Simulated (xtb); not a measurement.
**GFN2-xTB run of C2H7FSi2 (SMILES F/C([SiH3])=C\[SiH3])**

Wanted: a geometry optimisation of C2H7FSi2. 

The results are computed with xtb 6.7.1.

4 further runs of the same task are left out: 4 set aside as unsound or not needed.

## Step 1: The structure to begin with

C2H7FSi2: 12 atoms, total charge 0, spin state singlet. SMILES: `F/C([SiH3])=C\[SiH3]`. All atoms were displaced at random from a relaxed shape. The run starts from this shape.

Bond lengths: F1–C2 1.426 Å, C2–Si3 1.854 Å, C2–C4 1.405 Å, C4–Si5 1.839 Å, Si3–H6 1.412 Å, Si3–H7 1.519 Å, Si3–H8 1.511 Å, C4–H9 1.111 Å, Si5–H10 1.475 Å, Si5–H11 1.330 Å, Si5–H12 1.535 Å. Some angles: F1–C2–Si3 119.7°, F1–C2–C4 110.3°, Si3–C2–C4 127.9°, C2–C4–Si5 124.1°, C2–Si3–H6 111.2°, C2–Si3–H7 111.3°, C2–Si3–H8 107.9°, C2–C4–H9 109.8°, Si5–C4–H9 123.4°, C4–Si5–H10 104.2°.

## Step 2: A structure relaxation at GFN2-xTB

Contents of .CHRG:

```
0
```

Contents of .UHF:

```
0
```

Contents of coord:

```
$coord
     -0.435430693636     -3.054931253070     -1.156550182793  f
      0.333272099339     -1.071625890753      0.498566443460  c
      1.132871914452     -1.803800277739      3.829548888815  si
     -0.268454493264      1.291098682867     -0.553897624389  c
     -0.938286815399      1.809526147897     -3.924696599190  si
      3.550455237469     -0.871466099632      4.468049551804  h
     -0.905046532867     -0.867081935023      5.620688001519  h
      1.047550779925     -4.639768964749      4.151407042362  h
      0.316151180650      2.822381556174      0.756778621129  h
     -1.050593238986      4.583039386487     -4.180660002771  h
      0.849998810857      0.910394457800     -5.444130889696  h
     -3.575021677090      0.693756254873     -4.390325116298  h
$end
```

Launch:

```console
xtb coord --gfn 2 --opt tight > run.log
```

Log:

```text
* xtb version 6.7.1
[...]
          :  # basis functions                  39          :
[...]
          :  # electrons                        30          :
[...]
          :  Hamiltonian                  GFN2-xTB          :
[...]
          :  net charge                          0          :
          :  unpaired electrons                  0          :
[...]
   *** convergence criteria satisfied after 13 iterations ***
[...]
   *** GEOMETRY OPTIMIZATION CONVERGED AFTER 8 ITERATIONS ***
[...]
   *** convergence criteria satisfied after 3 iterations ***
[...]
         ::                     SUMMARY                     ::
         :::::::::::::::::::::::::::::::::::::::::::::::::::::
         :: total energy             -16.002482927789 Eh    ::
         :: gradient norm              0.000153718739 Eh/a0 ::
         :: HOMO-LUMO gap              3.720796361655 eV    ::
         ::.................................................::
         :: SCC energy               -16.159903203640 Eh    ::
         :: -> isotropic ES            0.034445018949 Eh    ::
         :: -> anisotropic ES          0.004389896448 Eh    ::
         :: -> anisotropic XC          0.003887340899 Eh    ::
         :: -> dispersion             -0.007853406847 Eh    ::
         :: repulsion energy           0.157420275851 Eh    ::
         :: add. restraining           0.000000000000 Eh    ::
         :: total charge              -0.000000000000 e     ::
         :::::::::::::::::::::::::::::::::::::::::::::::::::::
[...]
        15        2.0000           -0.3912506             -10.6465 (HOMO)
        16                         -0.2545139              -6.9257 (LUMO)
[...]
     #   Z          covCN         q      C6AA      α(0)
     1   9 f        0.792    -0.247    11.734     4.046
     2   6 c        2.657     0.039    27.098     8.517
     3  14 si       3.644     0.445    98.950    19.075
     4   6 c        2.795    -0.161    32.152     9.289
     5  14 si       3.649     0.454    98.659    19.044
     6   1 h        0.918    -0.091     5.252     3.584
     7   1 h        0.918    -0.090     5.230     3.577
     8   1 h        0.919    -0.080     4.898     3.461
     9   1 h        0.926     0.024     2.677     2.558
    10   1 h        0.918    -0.109     5.908     3.802
    11   1 h        0.918    -0.092     5.306     3.603
    12   1 h        0.918    -0.092     5.275     3.592
[...]
     #   Z sym  total        # sym  WBO       # sym  WBO       # sym  WBO
 ---------------------------------------------------------------------------
     1   9 f    1.086 --     2 c    0.957
     2   6 c    3.832 --     4 c    1.901     1 f    0.957     3 si   0.862
     3  14 si   3.623 --     8 h    0.902     6 h    0.896     7 h    0.896
                             2 c    0.862
     4   6 c    3.961 --     2 c    1.901     9 h    0.979     5 si   0.888
     5  14 si   3.641 --    12 h    0.897    11 h    0.896    10 h    0.895
                             4 c    0.888
     6   1 h    0.992 --     3 si   0.896
     7   1 h    0.992 --     3 si   0.896
     8   1 h    0.992 --     3 si   0.902
     9   1 h    0.999 --     4 c    0.979
    10   1 h    0.987 --     5 si   0.895
    11   1 h    0.991 --     5 si   0.896
[...]
molecular dipole:
                 x           y           z       tot (Debye)
 q only:        0.144       0.453       0.478
   full:        0.156       0.440       0.522       1.780
molecular quadrupole (traceless):
[...]
          | TOTAL ENERGY              -16.002482927789 Eh   |
          | GRADIENT NORM               0.000153718739 Eh/α |
          | HOMO-LUMO GAP               3.720796361655 eV   |
           -------------------------------------------------
[...]
```

Standard error:

```text
normal termination of xtb
```

Run time: 0.1 s. Hardware: 1 thread of Intel Xeon at 2.70GHz, shared host.

Step by step:

| step | energy from the first frame kept (eV) |
| --- | --- |
| 0 | 0.0000 |
| 1 | -0.6495 |
| 2 | -0.7329 |
| 3 | -0.7436 |
| 4 | -0.7464 |
| 5 | -0.7467 |
| 6 | -0.7468 |
| 7 | -0.7468 |

After the run. Bond lengths: F1–C2 1.366 Å, C2–Si3 1.899 Å, C2–C4 1.328 Å, C4–Si5 1.886 Å, Si3–H6 1.464 Å, Si3–H7 1.464 Å, Si3–H8 1.460 Å, C4–H9 1.080 Å, Si5–H10 1.465 Å, Si5–H11 1.464 Å, Si5–H12 1.463 Å. Some angles: F1–C2–Si3 114.0°, F1–C2–C4 117.5°, Si3–C2–C4 128.5°, C2–C4–Si5 123.9°, C2–Si3–H6 108.0°, C2–Si3–H7 108.1°, C2–Si3–H8 107.8°, C2–C4–H9 116.0°, Si5–C4–H9 120.1°, C4–Si5–H10 107.3°.

## Step 3: What came out

At GFN2-xTB:

| quantity | value |
| --- | --- |
| total energy at the end | -16.00248 Eh |
| dipole moment | 1.78 D |
| HOMO energy | -10.65 eV |
| LUMO energy | -6.93 eV |
| HOMO–LUMO gap | 3.72 eV |
| dispersion energy | -20.62 kJ/mol |
| mean polarisability (D4 model) | 84.1 bohr³ |

What this shows: At the final geometry: Bond lengths: F1–C2 1.366 Å, C2–Si3 1.899 Å, C2–C4 1.328 Å, C4–Si5 1.886 Å, Si3–H6 1.464 Å, Si3–H7 1.464 Å, Si3–H8 1.460 Å, C4–H9 1.080 Å, Si5–H10 1.465 Å, Si5–H11 1.464 Å, Si5–H12 1.463 Å. Some angles: F1–C2–Si3 114.0°, F1–C2–C4 117.5°, Si3–C2–C4 128.5°, C2–C4–Si5 123.9°, C2–Si3–H6 108.0°, C2–Si3–H7 108.1°, C2–Si3–H8 107.8°, C2–C4–H9 116.0°, Si5–C4–H9 120.1°, C4–Si5–H10 107.3°. The optimisation took 8 steps and changed the energy by -0.747 eV. Mulliken charges run from -0.25 on F1 to +0.45 on Si5.
